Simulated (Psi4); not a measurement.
# SCAN/aug-cc-pVQZ (density fitting, sweep point 3) run of AlHBrF (SMILES [F][AlH][Br])

What is the vertical ionisation energy of AlHBrF at SCAN/aug-cc-pVQZ (density fitting, sweep point 3)? 

The calculation is run with Psi4 1.11.

## 1. The structure to begin with

AlHBrF: 4 atoms, total charge 0, spin state singlet. SMILES: `[F][AlH][Br]`. The coordinates come from a PBE0-D4/def2-TZVP relaxation.

Bond lengths: F1–Al2 1.641 Å, Al2–Br3 2.237 Å, Al2–H4 1.563 Å. Angles: F1–Al2–Br3 117.7°, F1–Al2–H4 119.7°, Br3–Al2–H4 122.6°.

## 2. A single-point energy at SCAN/aug-cc-pVQZ (density fitting, sweep point 3)

albrfh.dat reads:

```
memory 1600 mb

molecule system {
  0 1
  F      0.779100    -0.805100     1.280100
  Al     0.132300     0.076200     0.056400
  Br    -1.566600    -0.822700    -1.088000
  H      0.710500     1.491300    -0.268800
  symmetry c1
}

set {
  basis                aug-cc-pVQZ
  puream               true
  scf_type             df
  dft_radial_points    99
  dft_spherical_points 590
}

result = energy('scan')
print_variables()
```

On the command line:

```bash
$ psi4 -n 1 albrfh.dat albrfh.out
```

albrfh.out:

```text
[...]
  Running in c1 symmetry.
[...]
  Nuclear repulsion =  207.028600844508134
[...]
  Multiplicity = 1
[...]
  Nalpha       = 29
  Nbeta        = 29
[...]
    Number of basis functions: 303
[...]
   @DF-RKS iter   1: -2916.98551361399768   -1.42099e+00   5.62380e-03 ADIIS/DIIS
[...]
   @DF-RKS iter   9: -2917.44861868811040   -3.88563e-08   2.28649e-07 DIIS
[...]
    Orbital Energies [Eh]
    ---------------------
    Doubly Occupied:
       1A   -482.284866     2A    -62.308407     3A    -56.093439
       4A    -56.092584     5A    -56.092276     6A    -55.792001
       7A    -24.459504     8A     -8.639280     9A     -6.438046
      10A     -6.434181    11A     -6.432999    12A     -4.122247
      13A     -2.663642    14A     -2.656402    15A     -2.653965
      16A     -2.535882    17A     -2.534876    18A     -2.534018
      19A     -2.531056    20A     -2.531014    21A     -1.122957
      22A     -0.745184    23A     -0.442063    24A     -0.385334
      25A     -0.384521    26A     -0.375478    27A     -0.321335
      28A     -0.301221    29A     -0.291739
[...]
  @DF-RKS Final Energy: -2917.44861868811040
   => Energetics <=
    Nuclear Repulsion Energy =            207.0286008445081336
    One-Electron Energy =               -4473.3092041495374360
    Two-Electron Energy =                1469.9496947328154874
    DFT Exchange-Correlation Energy =    -121.1177101158966423
    Empirical Dispersion Energy =           0.0000000000000000
    VV10 Nonlocal Energy =                  0.0000000000000000
    Total Energy =                      -2917.4486186881104004
[...]
 Multipole Moments:
 ------------------------------------------------------------------------------------
     Multipole            Electronic (a.u.)      Nuclear  (a.u.)        Total (a.u.)
 ------------------------------------------------------------------------------------
 L = 1.  Multiply by 2.5417464519 to convert [e a0] to [Debye]
 Dipole X            :         -5.1697856            5.2375308            0.0677452
 Dipole Y            :         -2.9152642            3.3203016            0.4050374
 Dipole Z            :         -3.3660643            3.1740982           -0.1919661
 Magnitude           :                                                    0.4533164
[...]
```

It took 2 min on 1 thread of AMD EPYC 7R43 (Zen 3), shared host; peak memory 1.7 GiB.

## 3. The doublet cation

albrfh.inp reads:

```
memory 1.6 GB

molecule {
  1 2
  F      0.779100    -0.805100     1.280100
  Al     0.132300     0.076200     0.056400
  Br    -1.566600    -0.822700    -1.088000
  H      0.710500     1.491300    -0.268800
  symmetry c1
}

set basis aug-cc-pVQZ
set reference uks
set puream true
set scf_type df
set dft_radial_points 99
set dft_spherical_points 590
set maxiter 150

E, wfn = energy("scan", return_wfn=True)
print_variables()
```

On the command line:

```bash
$ psi4 -i albrfh.inp -o albrfh.out -n 1
```

albrfh.out:

```text
[...]
  Running in c1 symmetry.
[...]
  Nuclear repulsion =  207.028600844508134
[...]
  Multiplicity = 2
[...]
  Nalpha       = 29
  Nbeta        = 28
[...]
    Number of basis functions: 303
[...]
   @DF-UKS iter   1: -2916.67546034020233   -1.11093e+00   5.17850e-03 DIIS/ADIIS
[...]
   @DF-UKS iter  13: -2917.03750376420066   -1.58373e-07   4.59215e-07 DIIS
[...]
   @S^2 Observed:                7.586939645E-01
[...]
    Orbital Energies [Eh]
    ---------------------
    Alpha Occupied:
       1A   -482.595917     2A    -62.617814     3A    -56.406510
       4A    -56.401656     5A    -56.400688     6A    -56.036158
       7A    -24.661690     8A     -8.947670     9A     -6.752889
      10A     -6.741231    11A     -6.736979    12A     -4.365681
      13A     -2.906375    14A     -2.900603    15A     -2.897330
      16A     -2.849500    17A     -2.847425    18A     -2.844072
      19A     -2.835276    20A     -2.835146    21A     -1.321778
      22A     -1.045678    23A     -0.671492    24A     -0.620220
      25A     -0.608226    26A     -0.586143    27A     -0.581227
      28A     -0.567376    29A     -0.562929
    Alpha Virtual:
[...]
  @DF-UKS Final Energy: -2917.03750376420066
   => Energetics <=
    Nuclear Repulsion Energy =            207.0286008445081336
    One-Electron Energy =               -4457.5303446073676241
    Two-Electron Energy =                1454.2670302845167498
    DFT Exchange-Correlation Energy =    -120.8027902858579097
    Empirical Dispersion Energy =           0.0000000000000000
    VV10 Nonlocal Energy =                  0.0000000000000000
    Total Energy =                      -2917.0375037642006646
[...]
 Multipole Moments:
 ------------------------------------------------------------------------------------
     Multipole            Electronic (a.u.)      Nuclear  (a.u.)        Total (a.u.)
 ------------------------------------------------------------------------------------
 L = 1.  Multiply by 2.5417464519 to convert [e a0] to [Debye]
 Dipole X            :         -4.9953500            5.2375308            0.2421809
 Dipole Y            :         -2.2661533            3.3203016            1.0541483
 Dipole Z            :         -3.6072491            3.1740982           -0.4331509
 Magnitude           :                                                    1.1651180
[...]
```

It took 4.6 min on 1 thread of AMD EPYC 7R43 (Zen 3), shared host; peak memory 1.7 GiB.

## 4. Outcome

Level: SCAN/aug-cc-pVQZ (density fitting, sweep point 3).

| quantity | value |
| --- | --- |
| singlet AlHBrF: total energy | -2917.44862 Eh |
| singlet AlHBrF: dipole moment | 1.15 D |
| singlet AlHBrF: HOMO energy | -7.94 eV |
| singlet AlHBrF: LUMO energy | -1.78 eV |
| singlet AlHBrF: HOMO–LUMO gap | 6.16 eV |
| doublet cation: total energy | -2917.03750 Eh |
| doublet cation: HOMO energy (highest over α and β) | -14.87 eV |
| doublet cation: LUMO energy (lowest over α and β) | -14.33 eV |
| doublet cation: ⟨S²⟩ | 0.759 |
| vertical ionisation energy (to the doublet cation) | 11.187 eV |

The vertical ionisation energy comes to 11.19 eV (1079 kJ/mol). −ε(HOMO) before ionisation, 7.94 eV, is 3.25 eV below this ionisation energy.
